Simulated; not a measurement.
# CH3NOSSi (SMILES [H]/N=C1/S[SiH]1O) at revPBE/def2-SVP

Aim: the vertical singlet–triplet gap of CH3NOSSi at revPBE/def2-SVP, from 2 runs. 

The calculation is run with an electronic-structure code.

93 further runs of the same task are left out: 93 set aside as unsound or not needed. Runs told in other sessions of the task aren't counted.

## (1) The system as given

CH3NOSSi: 8 atoms, total charge 0, spin state singlet. SMILES: `[H]/N=C1/S[SiH]1O`. The coordinates come from a PBE0-D4/def2-TZVP relaxation. This is one conformer, not always the lowest.

Bond lengths: N1–C2 1.252 Å, C2–S3 1.831 Å, C2–Si4 1.825 Å, S3–Si4 2.100 Å, Si4–O5 1.628 Å, N1–H6 1.020 Å, Si4–H7 1.472 Å, O5–H8 0.960 Å. Some angles: N1–C2–S3 127.6°, N1–C2–Si4 162.3°, S3–C2–Si4 70.1°, C2–S3–Si4 54.8°, C2–Si4–S3 55.1°, C2–Si4–O5 124.0°, S3–Si4–O5 121.8°, C2–N1–H6 110.6°, C2–Si4–H7 122.3°, S3–Si4–H7 120.6°.

## (2) The energy at revPBE/def2-SVP

The input, molecule.yaml:

```yaml
crystal:
  periodic: [false, false, false]
  atoms:
    - {symbol: N, position_ang: [0.190900, 1.673800, 1.393300]}
    - {symbol: C, position_ang: [0.219800, 0.565600, 0.811600]}
    - {symbol: S, position_ang: [-0.007900, -1.092800, 1.554500]}
    - {symbol: Si, position_ang: [0.323000, -0.715300, -0.484600]}
    - {symbol: O, position_ang: [-0.831600, -0.972800, -1.603400]}
    - {symbol: H, position_ang: [0.347300, 2.431900, 0.729100]}
    - {symbol: H, position_ang: [1.597600, -1.091500, -1.118200]}
    - {symbol: H, position_ang: [-1.746800, -0.856000, -1.337900]}
basis:
  gaussian:
    orbitals: def2-SVP
hamiltonian:
  xc: {name: revPBE}
accuracy: high
output: {orbitals: {seedname: orbitals}}
```

The run is started by

```console
$ dft run molecule.yaml --threads 1 --pin off --max-ram 2610MiB --events-out events.jsonl --progress --plain --runs-dir runs
```

What it wrote:

```text
Warning: RAYON_NUM_THREADS=1 ignored (pool sized by the plan → 1); use --threads N
Functional definition: revPBE
  name "revPBE"
  parameter kappa = 1.245
  parameter beta = 0.06672455060314922
  exchange = pbe_x(kappa = kappa, mu = beta*pi^2/3)
  correlation = pbe_c(beta = beta)
2023 factors; integrals over basis functions are off by at most 5.1e-8 eV
mean field evaluation 1: about -23307.9122 eV, gradient 8.1e1 eV
mean field evaluation 2: about -23180.1979 eV, gradient 1.9e2 eV
mean field evaluation 4: about -23320.5058 eV, gradient 2.6e1 eV
mean field evaluation 8: about -23321.8980 eV, gradient 3.3e-1 eV
mean field evaluation 16: about -23321.8906 eV, gradient 6.6e-5 eV
mean field -23321.89058341 eV, -857.0636707950 hartree, gradient 3.3e-8 eV, S^2 0.000000; 0 other end points of the search recorded, 0 dependent functions left out
reference -23321.89058728 eV, -857.0636709374 hartree; 27, 27 occupied and 66, 66 virtual orbitals, 2023 factors
Total energy: -23321.89058728 eV, -857.0636709374 hartree
```

Run time: 7.2 s. Hardware: 1 thread of Arm Neoverse V2, shared host; peak memory 0.24 GiB.

## (3) The triplet at the same level

The input, input.yaml:

```yaml
basis:
  gaussian:
    orbitals: def2-SVP
crystal:
  periodic: [false, false, false]
  atoms:
    - {symbol: "N", position_ang: [0.190900, 1.673800, 1.393300]}
    - {symbol: C, position_ang: [0.219800, 0.565600, 0.811600]}
    - {symbol: S, position_ang: [-0.007900, -1.092800, 1.554500]}
    - {symbol: Si, position_ang: [0.323000, -0.715300, -0.484600]}
    - {symbol: O, position_ang: [-0.831600, -0.972800, -1.603400]}
    - {symbol: H, position_ang: [0.347300, 2.431900, 0.729100]}
    - {symbol: H, position_ang: [1.597600, -1.091500, -1.118200]}
    - {symbol: H, position_ang: [-1.746800, -0.856000, -1.337900]}
total_charge: 0
magnetization:
  spin_polarized: true
  initial_magnetization: 2
hamiltonian:
  xc: {name: revPBE}
accuracy: high
output:
  orbitals: {seedname: orbitals}
```

The run is started by

```console
$ dft run input.yaml --threads 1 --pin off --max-ram 2610MiB --events-out events.jsonl --progress --plain --runs-dir runs
```

What it wrote:

```text
Warning: RAYON_NUM_THREADS=1 ignored (pool sized by the plan → 1); use --threads N
[... 6 set-up lines as earlier in the session ...]
2023 factors; integrals over basis functions are off by at most 5.1e-8 eV
mean field evaluation 1: about -23301.0394 eV, gradient 6.0e1 eV
mean field evaluation 2: about -23130.8804 eV, gradient 1.5e2 eV
mean field evaluation 4: about -23311.2933 eV, gradient 3.7e1 eV
mean field evaluation 8: about -23318.4717 eV, gradient 5.3e-1 eV
mean field evaluation 16: about -23318.4655 eV, gradient 1.8e-3 eV
mean field evaluation 32: about -23318.4655 eV, gradient 2.2e-8 eV
mean field -23318.46547342 eV, -856.9378003244 hartree, gradient 2.2e-8 eV, S^2 2.003456; 6 other end points of the search recorded, 0 dependent functions left out
reference -23318.46547736 eV, -856.9378004693 hartree; 28, 26 occupied and 65, 67 virtual orbitals, 2023 factors
Total energy: -23318.46547736 eV, -856.9378004693 hartree
```

Run time: 18 s. Hardware: 1 thread of Arm Neoverse V2, shared host; peak memory 0.31 GiB.

## (4) Results

At revPBE/def2-SVP:

```
                                        quantity          value
                           singlet: total energy  -857.06367 Eh
                            singlet: HOMO energy       -5.46 eV
                            singlet: LUMO energy       -1.73 eV
                          singlet: HOMO–LUMO gap        3.73 eV
                           triplet: total energy  -856.93780 Eh
     triplet: HOMO energy (highest over α and β)       -2.08 eV
                                   triplet: ⟨S²⟩          2.003
vertical energy of the triplet above the singlet       3.425 eV
```

At this shape the triplet lies 3.43 eV (330 kJ/mol) above the singlet.
